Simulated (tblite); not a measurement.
# GFN2-xTB run of CH3ClF2Si (SMILES FC(F)[SiH2]Cl)

Aim: the energy change on altering one bond length of CH3ClF2Si at GFN2-xTB, from 2 runs. The job is set up through an ASE script.

The calculation is run with tblite 0.8.0.

33 further runs of the same task are left out: 33 set aside as unsound or not needed.

## Step 1: Starting point

CH3ClF2Si has 8 atoms, charge 0, and is taken as a singlet. As SMILES, `FC(F)[SiH2]Cl`. The shape is that of a GFN2-xTB optimisation. This is one conformer, not always the lowest.

Bond lengths: F1–C2 1.363 Å, C2–F3 1.362 Å, C2–Si4 1.944 Å, Si4–Cl5 1.998 Å, C2–H6 1.100 Å, Si4–H7 1.456 Å, Si4–H8 1.457 Å. Some angles: F1–C2–F3 105.9°, F1–C2–Si4 110.5°, F3–C2–Si4 110.6°, C2–Si4–Cl5 106.4°, F1–C2–H6 106.7°, F3–C2–H6 106.7°, Si4–C2–H6 115.9°, C2–Si4–H7 106.6°, C2–Si4–H8 105.9°, Cl5–Si4–H7 111.8°.

## Step 2: Energy and gradient at GFN2-xTB

Contents of xtb_job.py:

```python
"""GFN2-xTB energy and gradient with ASE"""
import json
import numpy as np
from ase import Atom, Atoms
from tblite.ase import TBLite
from ase.units import Hartree
from ase.units import Debye

atoms = Atoms([
    Atom("F", (0.012580, -0.575640, 1.812580)),
    Atom("C", (0.648480, -0.086290, 0.711180)),
    Atom("F", (1.641910, -0.973670, 0.427490)),
    Atom("Si", (-0.589030, 0.055360, -0.781940)),
    Atom("Cl", (-1.695220, 1.685130, -0.445590)),
    Atom("H", (1.139070, 0.848720, 1.019520)),
    Atom("H", (-1.395900, -1.156230, -0.770430)),
    Atom("H", (0.238110, 0.202610, -1.972810)),
])
start = atoms.get_positions()

atoms.calc = TBLite(
    method="GFN2-xTB",
    multiplicity=1,
    accuracy=0.1,
    spin_polarization=1.0,
    verbosity=0,
)
print(f"Energy: {atoms.get_potential_energy() / Hartree:.6f} Eh")
print(f"Dipole: {np.linalg.norm(atoms.get_dipole_moment()) / Debye:.4f} D")
print("Charges:", np.round(atoms.get_charges(), 4))
print("Forces (eV/angstrom):")
for a, F in zip(atoms, atoms.get_forces()):
    print(f"{a.symbol:<2} {F[0]:11.6f} {F[1]:11.6f} {F[2]:11.6f}")
json.dump(dict(energy=atoms.get_potential_energy(), forces=atoms.get_forces().tolist(), dipole=atoms.get_dipole_moment().tolist(), charges=atoms.get_charges().tolist(),
               symbols=atoms.get_chemical_symbols(), start=start.tolist(), final=atoms.positions.tolist()), open("results.json", "w"))
```

Started as:

```
$ python xtb_job.py
```

The log of the run:

```text
Energy: -19.453740 Eh
Dipole: 2.5471 D
Charges: [-0.2433  0.1842 -0.247   0.4892 -0.1714  0.0441 -0.0216 -0.034 ]
Forces (eV/angstrom):
F     0.005285   -0.003211   -0.006350
C    -0.012478   -0.000288   -0.004497
F    -0.002770   -0.001876    0.001650
Si    0.008742   -0.005178    0.008377
Cl   -0.002468    0.004480    0.000375
H     0.002348    0.006572   -0.000238
H     0.000432    0.000478   -0.000011
H     0.000909   -0.000977    0.000694
```

It took 0.56 s on 1 thread of Intel Xeon at 2.50GHz (Skylake/Cascade Lake), shared host.

## Step 3: The distorted shape, same level

Contents of xtb_job.py:

```python
import json
import numpy as np
from ase import Atoms
from ase.units import Bohr
from tblite.ase import TBLite
from ase.units import Hartree
from ase.units import Debye

atoms = Atoms(["F", "C", "F", "Si", "Cl", "H", "H", "H"], positions=Bohr * np.array([
    [-0.717896, -2.501338, 2.959135],
    [0.483781, -1.576600, 0.877791],
    [2.361092, -3.253506, 0.341695],
    [-1.854774, -1.308921, -1.943797],
    [-3.945170, 1.770898, -1.308187],
    [2.152530, 1.603848, 1.926614],
    [-3.379537, -3.598494, -1.922046],
    [-0.291706, -1.030659, -4.194215],
]))
start = atoms.get_positions()

atoms.calc = TBLite(method="GFN2-xTB", accuracy=0.1, spin_polarization=1.0, verbosity=0)
print(f"Potential energy: {atoms.get_potential_energy() / Hartree:.6f} Eh")
print(f"Dipole: {np.linalg.norm(atoms.get_dipole_moment()) / Debye:.4f} D")
for a, q in zip(atoms, atoms.get_charges()):
    print(f"{a.symbol}{a.index + 1} {q:+.4f}")
print("Forces (eV/angstrom):")
for a, F in zip(atoms, atoms.get_forces()):
    print(f"{a.symbol:<2} {F[0]:11.6f} {F[1]:11.6f} {F[2]:11.6f}")
json.dump(dict(energy=atoms.get_potential_energy(), forces=atoms.get_forces().tolist(), dipole=atoms.get_dipole_moment().tolist(), charges=atoms.get_charges().tolist(),
               symbols=atoms.get_chemical_symbols(), start=start.tolist(), final=atoms.positions.tolist()), open("results.json", "w"))
```

Started as:

```
$ python xtb_job.py
```

The log of the run:

```text
Potential energy: -19.350018 Eh
Dipole: 2.4747 D
F1 -0.1975
C2 +0.1766
F3 -0.2011
Si4 +0.4903
Cl5 -0.1711
H6 -0.0470
H7 -0.0158
H8 -0.0344
Forces (eV/angstrom):
F     0.696812    0.599531   -0.467058
C     0.833598    0.883748    0.705191
F    -0.384328    0.856145    0.424246
Si    0.237684    0.469532    0.154793
Cl    0.028860   -0.080925   -0.013534
H    -1.371562   -2.668178   -0.839616
H    -0.025863   -0.032731   -0.002255
H    -0.015202   -0.027124    0.038234
```

It took 0.55 s on 1 thread of Intel Xeon at 2.50GHz (Skylake/Cascade Lake), shared host.

## Step 4: Outcome

At GFN2-xTB:

| quantity | value |
| --- | --- |
| first shape: total energy | -19.45374 Eh |
| first shape: dipole moment | 2.55 D |
| first shape: largest force on an atom | 0.013 eV/Å |
| distorted shape: total energy | -19.35002 Eh |
| distorted shape: dipole moment | 2.47 D |
| distorted shape: largest force on an atom | 3.115 eV/Å |
| energy change with the C2–H6 bond stretched from 1.100 to 1.980 Å | 2.822 eV |

In words: With the C2–H6 bond stretched from 1.100 to 1.980 Å the energy rises by 2.82 eV (272 kJ/mol). Mulliken charges (distorted shape) run from -0.20 on F3 to +0.49 on Si4.
